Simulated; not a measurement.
I need harmonic frequencies at the relaxed geometry of CH4AsFO2, SMILES OC(F)O[AsH2]. Use the program, Python API. Level of theory (for the species named): PBE0, def2-SVP basis, multiplicity 1.

```xyz
9

O     1.5093   -0.1979    1.4112
C     0.7431    0.1070    0.2243
F     1.5299   -0.1391   -0.8820
O    -0.3018   -0.7209    0.1808
As   -1.4216   -0.2103   -1.2636
H     2.2177    0.5046    1.4125
H     0.4612    1.1827    0.2290
H    -2.3929   -1.3586   -1.0200
H    -2.2564    0.7862   -0.3092
```

`freq.py`
```python
"""Vibrations of CH4AsFO2."""

import dft as az
import numpy as np

geometry = (
    az.Crystal.molecule()
    .atom("O", (1.5093, -0.1979, 1.4112))
    .atom("C", (0.7431, 0.107, 0.2243))
    .atom("F", (1.5299, -0.1391, -0.882))
    .atom("O", (-0.3018, -0.7209, 0.1808))
    .atom("As", (-1.4216, -0.2103, -1.2636))
    .atom("H", (2.2177, 0.5046, 1.4125))
    .atom("H", (0.4612, 1.1827, 0.229))
    .atom("H", (-2.3929, -1.3586, -1.02))
    .atom("H", (-2.2564, 0.7862, -0.3092))
)

setup = (
    geometry.calculation()
    .basis(gaussian="def2-SVP")
    .functional("pbe0")
    .scf(lower_state_search="standard")
)
symbols = [site.symbol for site in geometry.cartesian_sites]
start = np.array([site.position_ang for site in geometry.cartesian_sites], dtype=float)
def progress(event):
    if event["event"] == "relax_step":
        row = event["data"]
        print(f"step {row['step']:3d}  E = {row['lagrangian_ev']:.6f} eV  max force {row['allowed_force_max_ev_ang']:.4f} eV/A")


summary = setup.relax(force_tolerance=0.003).session().plan().execute(on_event=progress).report
end = np.array(summary["positions_ang"])

print("final positions (A) and the move of each atom")
for symbol, xyz, old in zip(symbols, end, start):
    print(f"{symbol:2s} {xyz[0]:10.5f} {xyz[1]:10.5f} {xyz[2]:10.5f}   {np.linalg.norm(xyz - old):7.4f}")

# frequencies need a stationary point, so they are taken at the relaxed geometry
minimum = az.Crystal.molecule()
for symbol, xyz in zip(symbols, end):
    minimum = minimum.atom(symbol, xyz.tolist())
vibrating = minimum.calculation()
vibrating = vibrating.basis(gaussian="def2-SVP")
vibrating = vibrating.functional("pbe0").scf(lower_state_search="standard")
vibrating = vibrating.phonons(temperatures=(298.15, 498.15, 100))
vib = vibrating.run(threads=1).report["vibrations"]
sums = vib["harmonic_sums"]
modes = [m["omega_inv_cm"] for m in sums["modes_at_gamma"] if m["rigid_motion"] == "no"]
for number, w in enumerate(modes, start=1):
    print(f"mode {number:2d} {w:9.1f} 1/cm {w / 8065.544 * 1000:8.2f} meV")
print("imaginary modes:", sum(w < 0 for w in modes), " zero-point energy:", round(sums["zero_point_energy_ev"], 4), "eV")
print("T (K)   F_vib (eV)   S_vib (meV/K)   C_vib (meV/K)")
for row in zip(sums["temperatures_k"], sums["vibrational_free_energy_ev"], vib["entropy_ev_per_k"], vib["heat_capacity_ev_per_k"]):
    print(f"{row[0]:6.1f} {row[1]:11.4f} {1000 * row[2]:13.4f} {1000 * row[3]:15.4f}")
```

```console
$ python freq.py
step   1  E = -68724.719612 eV  max force 2.0701 eV/A
step   2  E = -68724.957680 eV  max force 1.2869 eV/A
step   3  E = -68725.038301 eV  max force 0.2200 eV/A
step   4  E = -68725.045415 eV  max force 0.2504 eV/A
step   5  E = -68725.053403 eV  max force 0.1114 eV/A
step   6  E = -68725.057100 eV  max force 0.0880 eV/A
step   7  E = -68725.064714 eV  max force 0.2821 eV/A
step   8  E = -68725.073339 eV  max force 0.1780 eV/A
step   9  E = -68725.093807 eV  max force 0.1422 eV/A
step  10  E = -68725.087130 eV  max force 0.4574 eV/A
step  11  E = -68725.101344 eV  max force 0.0847 eV/A
step  12  E = -68725.106967 eV  max force 0.0517 eV/A
step  13  E = -68725.107533 eV  max force 0.1369 eV/A
step  14  E = -68725.107123 eV  max force 0.2809 eV/A
step  15  E = -68725.109108 eV  max force 0.0505 eV/A
step  16  E = -68725.109423 eV  max force 0.0135 eV/A
step  17  E = -68725.109487 eV  max force 0.0102 eV/A
step  18  E = -68725.109562 eV  max force 0.0168 eV/A
step  19  E = -68725.109591 eV  max force 0.0080 eV/A
step  20  E = -68725.109597 eV  max force 0.0029 eV/A
final positions (A) and the move of each atom
O     1.39614   -0.05521    1.44244    0.1848
C     0.79046    0.20876    0.25702    0.1169
F     1.32618   -0.59482   -0.73777    0.5196
O    -0.52493   -0.07697    0.41453    0.7205
As   -1.58338    0.17234   -1.05255    0.4660
H     2.32664    0.18253    1.36429    0.3434
H     0.96929    1.24758   -0.10035    0.6090
H    -1.75811   -1.30749   -1.39343    0.7383
H    -2.85379    0.17697   -0.21119    0.8589
mode  1      51.3 1/cm     6.36 meV
mode  2     120.1 1/cm    14.89 meV
mode  3     177.8 1/cm    22.05 meV
mode  4     265.6 1/cm    32.93 meV
mode  5     379.4 1/cm    47.04 meV
mode  6     527.0 1/cm    65.34 meV
mode  7     622.5 1/cm    77.18 meV
mode  8     794.0 1/cm    98.45 meV
mode  9     805.4 1/cm    99.85 meV
mode 10     822.6 1/cm   101.99 meV
mode 11    1014.6 1/cm   125.80 meV
mode 12    1036.9 1/cm   128.56 meV
mode 13    1133.1 1/cm   140.49 meV
mode 14    1242.1 1/cm   154.00 meV
mode 15    1310.4 1/cm   162.47 meV
mode 16    1396.2 1/cm   173.11 meV
mode 17    1474.4 1/cm   182.80 meV
mode 18    2205.5 1/cm   273.45 meV
mode 19    2237.8 1/cm   277.45 meV
mode 20    2985.0 1/cm   370.10 meV
mode 21    3894.4 1/cm   482.85 meV
imaginary modes: 0  zero-point energy: 1.5186 eV
T (K)   F_vib (eV)   S_vib (meV/K)   C_vib (meV/K)
 298.1      1.4258        0.6423          0.6329
 398.1      1.3511        0.8511          0.8158
 498.1      1.2559        1.0510          0.9688
```

Caveats:
- These settings explore the input space; basis and method may be short of convergence.
- The frequencies are harmonic and unscaled, in a modest basis. The result belongs to the one conformer reached from this start, and soft torsions count as harmonic oscillators.
- Hardware and time: 5.4 min on 1 thread of Intel(R) Xeon(R) Platinum 8375C CPU @ 2.90GHz (Ice Lake), on a shared host, peak memory 0.34 GiB.

(A comment or docstring line of the script was reworded after the run, the code is as it ran; lines on the test bed's own set-up are left out of the output.)
